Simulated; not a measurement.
# ScCrO2: one candidate structure, part 2 of 2

Where does ScCrO2 go from the start given, CaFeO2 type (P4/mmm, No. 123)?

DFT PBE, scalar-relativistic, plane waves, PAW. Earlier steps stand in the parts before.

### 4 Full relaxation

input.yaml reads:

```yaml
crystal:
  lattice:
    - [3.8241296318, 0.0, 0.0]
    - [0.0, 3.8241296318, 0.0]
    - [0.0, 0.0, 2.9483867887]
  atoms:
    - { symbol: Sc, position: [0.5, 0.5, 0.5] }
    - { symbol: Cr, position: [0.0, 0.0, 0.0], spin: 2.18 }
    - { symbol: O, position: [0.5, 0.0, 0.0] }
    - { symbol: O, position: [0.0, 0.5, 0.0] }
basis:
  ecutwfc: 420
kpoints:
  mp_grid: { grid: [12, 12, 16] }
hamiltonian:
  xc: pbe
scf:
  occupations: { method: gaussian, width: 0.1 }
output:
  forces: true
  stress: true
  eigenvalues: true
  populations: true
magnetization:
  spin_polarized: true
relax:
  adjacent_minimum: "off"
  f_tol: 0.01
  max_steps: 80
  cell: { stress_tol: 0.05 }
```

The run is started by

```console
> dft run input.yaml --threads 1 --pin off --max-ram 2560MiB --backend cpu --events-out ev --progress --plain --runs-dir out
```

What it wrote:

```text
Warning: RAYON_NUM_THREADS=1 ignored (pool sized by the plan → 1); use --threads N
Engine: dft, aarch64-unknown-linux-gnu
Pseudopotentials: kind: paw
Pseudopotential: Sc, paw, valence charge 11, recommended cutoff 420 eV (normal), Sc.paw
Pseudopotential: Cr, paw, valence charge 14, recommended cutoff 420 eV (normal), Cr.paw
Pseudopotential: O, paw, valence charge 6, recommended cutoff 420 eV (normal), O.paw
Functional definition: PBE
  parameter kappa = 0.804
  parameter beta = 0.06672455060314922
  exchange = pbe_x(kappa = kappa, mu = beta*pi^2/3)
  correlation = pbe_c(beta = beta)
Crystal: 4 atoms, lattice volume = 43.117 Å³
Basis set: ecut = 420 eV, 841 PW (Γ), exchange–correlation on 54×54×40 points (8 copies of the dense FFT grid, shifted against one another)
Bands: 24, of which v1, the nominal top of the filled ones, is band 19 counted from 1 (18 counted from 0)
Symmetry: 16 space group operations
Space group: P4/mmm (ITA 123), of the structure as read, at distance tolerance 3.5e-5 Å
Magnetic group: BNS 123.339 (UNI 999), of the structure as read, at distance tolerance 3.5e-5 Å
k-points: 252 of 2304
Non-local potential: Sc, projectors of the file, l = 0: 3, l = 1: 2, l = 2: 3, l = 3: 1
Non-local potential: Cr, projectors of the file, l = 0: 3, l = 1: 2, l = 2: 3, l = 3: 1
Non-local potential: O, projectors of the file, l = 0: 2, l = 1: 2, l = 2: 1
PAW form: soft (Blöchl's): semilocal exchange-correlation on the pseudo side does not see the compensation charge
PAW one-centre angular grid: Sc, 590 points (default); XC on 64 Gauss nodes
PAW one-centre angular grid: Cr, 590 points (default); XC on 64 Gauss nodes
PAW one-centre angular grid: O, 110 points (default); XC on 64 Gauss nodes
Initial density: superposition of atomic densities (chi_scale 0.1, normalization cell, long waves kept (reshape's long-wave potential 0.00 eV rms))
Starting moments: Σ|m| = 2.18 μB on 1 of 4 sites
Initial wavefunctions: pseudopotential atomic-orbital guess
Functional: x = pbe(κ = 0.804, μ = 0.2195149727645171), c = pbe(β = 0.06672455060314922)
SCF iter   1: F=—  HF=-6652.524520 eV  |F-HF|=—  |Δ(HF+E_count)|=         —  Δρ=5.34e-2 (↑5.34e-2 ↓5.20e-2)  dr2=5.14e0  dr2_m=7.13e-2  M=1.874 μB ∫|m|=2.052 μB  β_m=0.30  ethr=3.10e-3  ⟨swp⟩=3.3  Hψ=40565  notcnv=0
Mixer restart at iter 1: flushing history
preconditioner: auto → Kerker (q_TF=auto, 2.660 Å⁻¹)  [metal: Δε(μ)=0.002 eV  Ē_g=8.754 eV  σ=0.100 eV  W_gap=0.01  n_scr=10 (ndim 8)  ℏωp=25.9 eV  f_vac=0.000  D(μ)=3.00/eV (n_scr^D=30)]
spin=Collinear: Kerker preconditioning applied to the charge; magnetization (m = ρ↑ − ρ↓) channel mixes plain (no charge-response kernel on spin).
SCF iter   2: F=—  HF=-6651.767926 eV  |F-HF|=—  |Δ(HF+E_count)|=   7.57e-1  Δρ=2.48e-2 (↑2.48e-2 ↓2.36e-2)  dr2=5.04e-1  dr2_m=8.16e-2  M=2.029 μB ∫|m|=2.179 μB  β_m=0.37  ethr=3.10e-3  ⟨swp⟩=2.8  Hψ=25366  notcnv=0  defer=392
SCF iter   3: F=—  HF=-6651.692320 eV  |F-HF|=—  |Δ(HF+E_count)|=   7.56e-2  Δρ=1.85e-2 (↑1.85e-2 ↓1.26e-2)  dr2=6.89e-2  dr2_m=6.06e-2  M=2.146 μB ∫|m|=2.287 μB  β_m=0.68  ethr=1.36e-3  ⟨swp⟩=2.2  Hψ=17845  notcnv=0  defer=385
SCF iter   4: F=—  HF=-6651.803187 eV  |F-HF|=—  |Δ(HF+E_count)|=         —  Δρ=2.34e-2 (↑2.34e-2 ↓1.05e-2)  dr2=1.30e-1  dr2_m=1.08e-1  M=2.552 μB ∫|m|=2.712 μB  β_m=0.68  ethr=1.86e-4  ⟨swp⟩=2.1  Hψ=26207  notcnv=0  defer=399
Mixer restart at iter 4: flushing history
SCF iter   5: F=—  HF=-6651.777849 eV  |F-HF|=—  |Δ(HF+E_count)|=   2.53e-2  Δρ=6.14e-3 (↑5.93e-3 ↓6.14e-3)  dr2=4.66e-2  dr2_m=3.28e-4  M=2.456 μB ∫|m|=2.636 μB  β_m=0.63  ethr=1.86e-4  ⟨swp⟩=2.3  Hψ=25360  notcnv=0  defer=416
SCF iter   6: F=—  HF=-6651.784178 eV  |F-HF|=—  |Δ(HF+E_count)|=   6.33e-3  Δρ=5.65e-3 (↑5.65e-3 ↓2.64e-3)  dr2=6.56e-3  dr2_m=6.52e-3  M=2.518 μB ∫|m|=2.702 μB  β_m=0.70  ethr=1.26e-4  ⟨swp⟩=2.1  Hψ=25462  notcnv=0  defer=450
SCF iter   7: F=—  HF=-6651.782605 eV  |F-HF|=—  |Δ(HF+E_count)|=   1.57e-3  Δρ=1.79e-3 (↑1.79e-3 ↓1.36e-3)  dr2=3.53e-4  dr2_m=9.28e-4  M=2.506 μB ∫|m|=2.696 μB  β_m=0.84  ethr=1.77e-5  ⟨swp⟩=1.9  Hψ=14699  notcnv=0  defer=447
SCF iter   8: F=—  HF=-6651.782561 eV  |F-HF|=—  |Δ(HF+E_count)|=   4.33e-5  Δρ=6.56e-4 (↑6.56e-4 ↓4.06e-4)  dr2=6.85e-5  dr2_m=1.01e-4  M=2.505 μB ∫|m|=2.699 μB  β_m=0.86  ethr=9.54e-7  ⟨swp⟩=2.1  Hψ=16187  notcnv=0  defer=446
SCF iter   9: F=—  HF=-6651.782558 eV  |F-HF|=—  |Δ(HF+E_count)|=   3.71e-6  Δρ=2.81e-4 (↑2.81e-4 ↓1.13e-4)  dr2=3.55e-5  dr2_m=1.16e-5  M=2.506 μB ∫|m|=2.702 μB  β_m=0.83  ethr=1.85e-7  ⟨swp⟩=2.1  Hψ=16538  notcnv=0  defer=446
SCF iter  10: F=—  HF=-6651.782837 eV  |F-HF|=—  |Δ(HF+E_count)|=   2.79e-4  Δρ=9.55e-5 (↑9.55e-5 ↓4.07e-5)  dr2=4.27e-6  dr2_m=1.14e-6  M=2.505 μB ∫|m|=2.702 μB  β_m=0.91  ethr=9.59e-8  ⟨swp⟩=2.1  Hψ=20661  notcnv=0  defer=448
SCF iter  11: F=—  HF=-6651.782837 eV  |F-HF|=—  |Δ(HF+E_count)|=   1.82e-7  Δρ=4.42e-5 (↑4.42e-5 ↓2.09e-5)  dr2=1.26e-6  dr2_m=2.67e-7  M=2.504 μB ∫|m|=2.702 μB  β_m=0.90  ethr=1.15e-8  ⟨swp⟩=2.1  Hψ=16460  notcnv=0  defer=448
SCF iter  12: F=—  HF=-6651.782837 eV  |F-HF|=—  |Δ(HF+E_count)|=   8.01e-8  Δρ=1.82e-5 (↑1.82e-5 ↓1.02e-5)  dr2=2.05e-7  dr2_m=5.19e-8  M=2.504 μB ∫|m|=2.702 μB  β_m=0.95  ethr=3.40e-9  ⟨swp⟩=1.2  Hψ=12257  notcnv=0  defer=448
SCF iter  13: F=—  HF=-6651.782837 eV  |F-HF|=—  |Δ(HF+E_count)|=   4.81e-9  Δρ=3.49e-6 (↑2.70e-6 ↓3.49e-6)  dr2=8.37e-10  dr2_m=3.62e-9  M=2.504 μB ∫|m|=2.702 μB  β_m=0.97  ethr=5.53e-10  ⟨swp⟩=2.0  Hψ=14668  notcnv=0  defer=448
SCF iter  14: F=-6651.782837 eV  HF=-6651.782837 eV  |F-HF|=1.56e-8  |Δ(HF+E_count)|=   1.97e-8  Δρ=4.21e-6 (↑4.21e-6 ↓3.45e-6)  dr2=2.02e-8  dr2_m=2.64e-9  M=2.504 μB ∫|m|=2.702 μB  ethr=2.26e-12  ⟨swp⟩=3.5  Hψ=41746  notcnv=0
SCF 1 converged in 14 iterations: F = -6651.782837 eV  dr2 = 2.02e-8
relax step   1: F+E_penalty+E_count = -6651.78283675 eV  Δ(F+E_penalty+E_count) = +0.000e0 eV  max|allowed force component| = 2.179e-29 eV/Å  Δτ_max = 0.0000 Å  P = -0.081 GPa  Ω = 43.117 Å³  (14 SCF iters, dr2 threshold 1.00e-7 eV, accepted)
[... 19 lines left out ...]
relax step   2: F+E_penalty+E_count = -6651.78508969 eV  Δ(F+E_penalty+E_count) = -2.253e-3 eV  max|allowed force component| = 2.100e-28 eV/Å  Δτ_max = 0.0000 Å  P = +0.203 GPa  Ω = 42.868 Å³  energy of the carried Pulay correction = +9.440e-4 eV  (10 SCF iters, dr2 threshold 4.00e-7 eV, accepted)
[... 14 lines left out ...]
relax step   3: F+E_penalty+E_count = -6651.78492531 eV  Δ(F+E_penalty+E_count) = +1.644e-4 eV  max|allowed force component| = 2.391e-30 eV/Å  Δτ_max = 0.0000 Å  P = +0.062 GPa  Ω = 42.924 Å³  energy of the carried Pulay correction = +7.316e-4 eV  (8 SCF iters, dr2 threshold 1.84e-7 eV, accepted)
[... 12 lines left out ...]
relax step   4: F+E_penalty+E_count = -6651.78489076 eV  Δ(F+E_penalty+E_count) = +3.455e-5 eV  max|allowed force component| = 3.234e-29 eV/Å  Δτ_max = 0.0000 Å  P = +0.012 GPa  Ω = 42.934 Å³  energy of the carried Pulay correction = +6.939e-4 eV  (7 SCF iters, dr2 threshold 1.95e-8 eV, accepted)
[... 12 lines left out ...]
relax step   5: F+E_penalty+E_count = -6651.78428234 eV  Δ(F+E_penalty+E_count) = +6.084e-4 eV  max|allowed force component| = 1.008e-28 eV/Å  Δτ_max = 0.0000 Å  P = -0.015 GPa  Ω = 42.934 Å³  stress off target by 6.98e-2 GPa  SCF on the basis re-selected at this cell (its energy is not comparable with the rows above)  (7 SCF iters)
[... 14 lines left out ...]
relax step   6: F+E_penalty+E_count = -6651.78432707 eV  Δ(F+E_penalty+E_count) = -4.473e-5 eV  max|allowed force component| = 4.339e-29 eV/Å  Δτ_max = 0.0000 Å  P = -0.000 GPa  Ω = 42.923 Å³  energy of the carried Pulay correction = +4.144e-5 eV  (8 SCF iters, dr2 threshold 1.22e-8 eV, accepted)
[... 13 lines left out ...]
relax step   7: F+E_penalty+E_count = -6651.78428069 eV  Δ(F+E_penalty+E_count) = +4.638e-5 eV  max|allowed force component| = 2.682e-29 eV/Å  Δτ_max = 0.0000 Å  P = -0.001 GPa  Ω = 42.923 Å³  stress off target by 5.28e-3 GPa  SCF on the basis re-selected at this cell (its energy is not comparable with the rows above)  (9 SCF iters)
basis re-selected at this cell: Δ(F+E_penalty+E_count) = +4.638e-5 eV, ΔP = -0.001 GPa vs the last step (what re-selecting the basis moved, of the pressure what is left beyond the Pulay correction that the steps carried, after the strain that the cell walked since its last selection, with what the two solves' SCF thresholds leave and, on support functions, any second-order correction that the steps lacked; it is no measure of the basis error at this ecutwfc). This SCF's stress stands 5.28e-3 GPa from its target on what of the cell is left free (relax.cell.stress_tol is 5.00e-2 GPa) and its largest allowed force component is 2.68e-29 eV/Å (relax.f_tol is 1.00e-2 eV/Å): within both
SCF converged after 9 iterations
Magnetization: 2.4618 μB (19.7309 up, 17.2691 down)
Absolute magnetization: 2.6823 μB (∫|ρ↑−ρ↓|, with the PAW one-centre terms)
Spin contamination: 0.1058 ħ² per cell (⟨S²⟩ above its minimum at these occupations)
Per-site moments (μB) at R_I (Å): [(-0.05415258639652144, 0.9941253802149856), (1.9144804168252105, 0.7897181101336307), (0.053215073915171336, 0.7897181101336307), (0.05321507391517122, 0.7897181101336307)]
Free energy (F): -6651.784281 eV
Harris-Foulkes:  -6651.784281 eV  (|F-HF|=2.73e-12)
Internal energy: -6651.773631 eV  (E = F + TS)
E sigma→0 (E₀):  -6651.778956 eV
Entropy (-TS):   -0.010650 eV (-2.663 meV/atom)
Fermi energy:    14.750821 eV
--- Per-component energies (eV) ---
  E_band       = -293.925054
  E_kinetic    = 958.097072
  E_local      = -2688.389141  (includes V_loc(G=0)·N_el)
  E_nonlocal   = 260.330748
  E_hartree    = 1051.425313
  E_xc         = -392.774123
  E_vxc        = -497.362967  (∫ρ·V_xc dr)
  E_paw        = -2468.809774  (= ΣΔE_a)
  E_vpaw       = -429.456960  (= ΣTr[D̂ρ^β])
  E_aug_tail   = 0.005509  (compensation charges beyond the density's cutoff)
  E_ewald      = -3371.659236
  E_smearing   = -0.010650  (= −TS)
  E_closure    = -0.000000  (closes the sum)
  Σ components = -6651.784281   (vs F -6651.784281, Δ=0.00e0)
--- Forces (eV/Å), atoms counted from 1 ---
  atom   1  Sc     0.00000000     0.00000000     0.00000000
  atom   2  Cr     0.00000000     0.00000000     0.00000000
  atom   3  O      0.00000000     0.00000000     0.00000000
  atom   4  O      0.00000000     0.00000000     0.00000000
  max |Σ_I F_I| component: 6.94e-29 eV/Å
--- Stress (GPa, compression-positive) ---
        0.000711       0.000000       0.000000
        0.000000       0.000711       0.000000
        0.000000       0.000000      -0.005281
  P = ⅓ Tr σ = -0.0013 GPa (-0.013 kbar)
--- Band table (eV; the first three rows and the last of 504) ---
  k-point 0 ↑: bands = ["-58.1616", "-35.7275", "-29.7196", "-29.7196", "-29.1958", "-14.3067", "-14.3067", "-14.1645", "-6.4411", "-5.4160", "7.9944", "7.9944", "10.1098", "10.4050", "10.4050", "10.8101", "11.3049", "12.1298", "13.5781", "13.5781", "13.9124", "15.2178", "16.5408", "16.8982"]
  k-point 1 ↑: bands = ["-58.1612", "-35.7246", "-29.7191", "-29.7191", "-29.2003", "-14.3035", "-14.3035", "-14.1917", "-6.4143", "-5.4027", "7.9794", "7.9794", "9.8013", "10.3928", "10.3928", "10.6795", "11.6087", "12.1500", "13.5344", "13.5344", "14.0235", "15.2362", "16.6353", "16.8860"]
  k-point 2 ↑: bands = ["-58.1600", "-35.7165", "-29.7179", "-29.7179", "-29.2128", "-14.2944", "-14.2944", "-14.2685", "-6.3382", "-5.3644", "7.9339", "7.9339", "9.2216", "10.3307", "10.3625", "10.3625", "12.1884", "12.2087", "13.4108", "13.4108", "14.3498", "15.2752", "16.8502", "16.8894"]
  k-point 251 ↓: bands = ["-55.7275", "-35.7062", "-27.3752", "-27.3752", "-26.9230", "-14.7458", "-14.3707", "-14.3707", "-5.0016", "-5.0016", "6.9364", "7.3109", "7.8674", "8.0402", "8.0402", "11.0898", "13.7397", "16.0336", "16.0336", "16.6595", "16.6595", "16.8320", "17.3642", "17.4370"]
--- Relaxed structure (5 steps of the walk, 5 accepted, 2 SCFs on fresh bases) ---
  F+E_penalty+E_count = -6651.78428069 eV   max|allowed force component| = 2.682e-29 eV/Å   (the final SCF, on the basis selected at the relaxed cell)
  cell:  # Å, volume = 42.9229 Å³
    - [3.8289362915569978, 4.758585719599466e-35, 0.0]
    - [4.758585719599466e-35, 3.8289362915569978, 0.0]
    - [0.0, 0.0, 2.9277405360139315]
  atoms:
    - { symbol: Sc, position: [0.5000000000000001, 0.5000000000000001, 0.5] }
    - { symbol: Cr, position: [-1.8981254076659008e-36, -9.990133724557373e-38, 0.0] }
    - { symbol: O, position: [0.5000000000000001, 1.214185483446216e-37, 0.0] }
    - { symbol: O, position: [-5.379302774761564e-38, 0.5000000000000001, 0.0] }
--- Löwdin populations: 4 sites ---
  site symbol       q [e]    m [muB]
     0     Sc     10.0956    -0.0829
     1     Cr     13.3161     2.3989
     2      O      6.7154     0.0665
     3      O      6.7154     0.0665
  spilling = 0.004255 (of n_electrons = 37.000000)
```

Wall time 3.6 min (1 thread of Arm Neoverse V2, shared host); peak memory 0.67 GiB.

The steps of the relaxation:

```csv
step,E - E(step 1) (eV/cell),largest force component (eV/Å),pressure (GPa),volume (Å³)
1,0.0000,0.0000,-0.08,43.12
2,-0.0023,0.0000,0.20,42.87
3,-0.0021,0.0000,0.06,42.92
4,-0.0021,0.0000,0.01,42.93
5,-0.0014,0.0000,-0.02,42.93
6,-0.0015,0.0000,0.00,42.92
7,-0.0014,0.0000,0.00,42.92
```

Step 1 is the start. Steps 5, 7 each repeat the geometry before them on a plane-wave basis chosen anew, so the energy can jump there without any move.

|  | before | after | change |
| --- | --- | --- | --- |
| a (Å) | 3.824 | 3.829 | +0.1 % |
| b (Å) | 3.824 | 3.829 | +0.1 % |
| c (Å) | 2.948 | 2.928 | -0.7 % |
| volume (Å³/atom) | 10.78 | 10.73 | -0.5 % |
| shortest distance (Å) | 1.912 | 1.914 | +0.1 % |
| space group (0.01 Å) | P4/mmm | P4/mmm | same |

The run keeps the 16 symmetry operations of the start, so it could not have lowered the symmetry.

Site by site:

| atom | moment in the atom's sphere (μB) | Löwdin electrons |
| --- | --- | --- |
| Sc1 | -0.05 | 10.10 |
| Cr2 | 1.91 | 13.32 |
| O3 | 0.05 | 6.72 |
| O4 | 0.05 | 6.72 |

The Löwdin counts miss 0.16 of the 37 electrons, which the atomic orbitals do not span, so they are no charges.

### 5 Changing settings: ecutwfc 350 eV

input.yaml reads:

```yaml
crystal:
  lattice:
    - [3.8289362916, 0.0, 0.0]
    - [0.0, 3.8289362916, 0.0]
    - [0.0, 0.0, 2.927740536]
  atoms:
    - { symbol: Sc, position: [0.5, 0.5, 0.5] }
    - { symbol: Cr, position: [0.0, 0.0, 0.0], spin: 2.18 }
    - { symbol: O, position: [0.5, 0.0, 0.0] }
    - { symbol: O, position: [0.0, 0.5, 0.0] }
basis:
  ecutwfc: "350 eV"
kpoints:
  mp_grid: { grid: [12, 12, 16] }
hamiltonian:
  xc: pbe
scf:
  occupations: { method: gaussian, width: 0.1 }
output:
  forces: true
  eigenvalues: true
  stress: true
magnetization:
  spin_polarized: true
```

The run is started by

```console
> dft run input.yaml --threads 1 --pin off --max-ram 2560MiB --backend cpu --events-out ev --progress --plain --runs-dir out
```

What it wrote, shortened:

```text
Warning: basis.ecutwfc = 350 eV is below the records' recommended 420 eV, and the density's cutoff is lower with it unless basis.ecutrho_ratio is high enough to keep the records' density cutoff: compare with a run at a higher cutoff
Warning: RAYON_NUM_THREADS=1 ignored (pool sized by the plan → 1); use --threads N
[...]
[... 5 set-up lines as earlier in the session ...]
[...]
Crystal: 4 atoms, lattice volume = 42.923 Å³
Basis set: ecut = 350 eV, 653 PW (Γ), exchange–correlation on 48×48×36 points (8 copies of the dense FFT grid, shifted against one another)
Bands: 24, of which v1, the nominal top of the filled ones, is band 19 counted from 1 (18 counted from 0)
[... 1 set-up line as earlier in the session ...]
[...]
SCF converged after 14 iterations
Magnetization: 2.4634 μB (19.7317 up, 17.2683 down)
Absolute magnetization: 2.6831 μB (∫|ρ↑−ρ↓|, with the PAW one-centre terms)
Spin contamination: 0.1057 ħ² per cell (⟨S²⟩ above its minimum at these occupations)
Per-site moments (μB) at R_I (Å): [(-0.0539887040867751, 0.9941253802202858), (1.9168823000868218, 0.7897181101424999), (0.05345627168959357, 0.7897181101424999), (0.0534562716895933, 0.7897181101424999)]
Free energy (F): -6651.581291 eV
[...]
E sigma→0 (E₀):  -6651.575954 eV
Entropy (-TS):   -0.010674 eV (-2.669 meV/atom)
Fermi energy:    14.743474 eV
[...]
--- Forces (eV/Å), atoms counted from 1 ---
  atom   1  Sc    -0.00000000    -0.00000000     0.00000000
  atom   2  Cr    -0.00000000     0.00000000     0.00000000
  atom   3  O     -0.00000000     0.00000000     0.00000000
  atom   4  O      0.00000000     0.00000000     0.00000000
[...]
--- Stress (GPa, compression-positive) ---
       -0.274461       0.000000       0.000000
        0.000000      -0.274461       0.000000
        0.000000       0.000000       0.099346
  P = ⅓ Tr σ = -0.1499 GPa (-1.499 kbar)
--- Band table (eV; the first three rows and the last of 504) ---
[... band rows left out ...]
[...]
```

It took 31 s on 1 thread of Arm Neoverse V2, shared host; peak memory 0.58 GiB.

| run | ending | energy change | pressure (GPa) | gap (eV) | abs. moment (μB) | force (eV/Å) | cycles | time |
| --- | --- | --- | --- | --- | --- | --- | --- | --- |
| step 4 | converged | 0 | 0.0 | 0.00 | 2.68 | 0.00 | - | 3.6 min |
| variant | converged | +50.7 meV/atom | -0.1 | 0.00 | 2.68 | 0.00 | 14 | 31 s |

Changing the cutoff moves the energy by +50.7 meV/atom. The lower cutoff gives the higher energy: the smaller basis describes the state less well. The log warns that the cutoff is under what these potentials recommend, so the shift is basis error. These settings are too coarse to quote as the system's properties.

### 6 Results

This closing draws on all 2 parts. Changes of volume or cell count from the first structure of part 1.

Formation energies count from the elements, computed with the same settings in runs not shown here.

```
                          quantity                                                                      value
                              cell  a = 3.829 Å, b = 3.829 Å, c = 2.928 Å, α = 90.00°, β = 90.00°, γ = 90.00°
                       space group                                                           P4/mmm (No. 123)
                            volume                                                              10.73 Å³/atom
                   gap on the mesh                                                               none (metal)
formation energy from the elements                                                             -2.071 eV/atom
                    largest moment                                                                    1.91 μB
```

The space group stayed P4/mmm, and from the first guess the volume went from 10.77 to 10.73 Å³/atom. With -2.07 eV/atom it lies under the elements, which doesn't yet make it stable against other compounds of them.
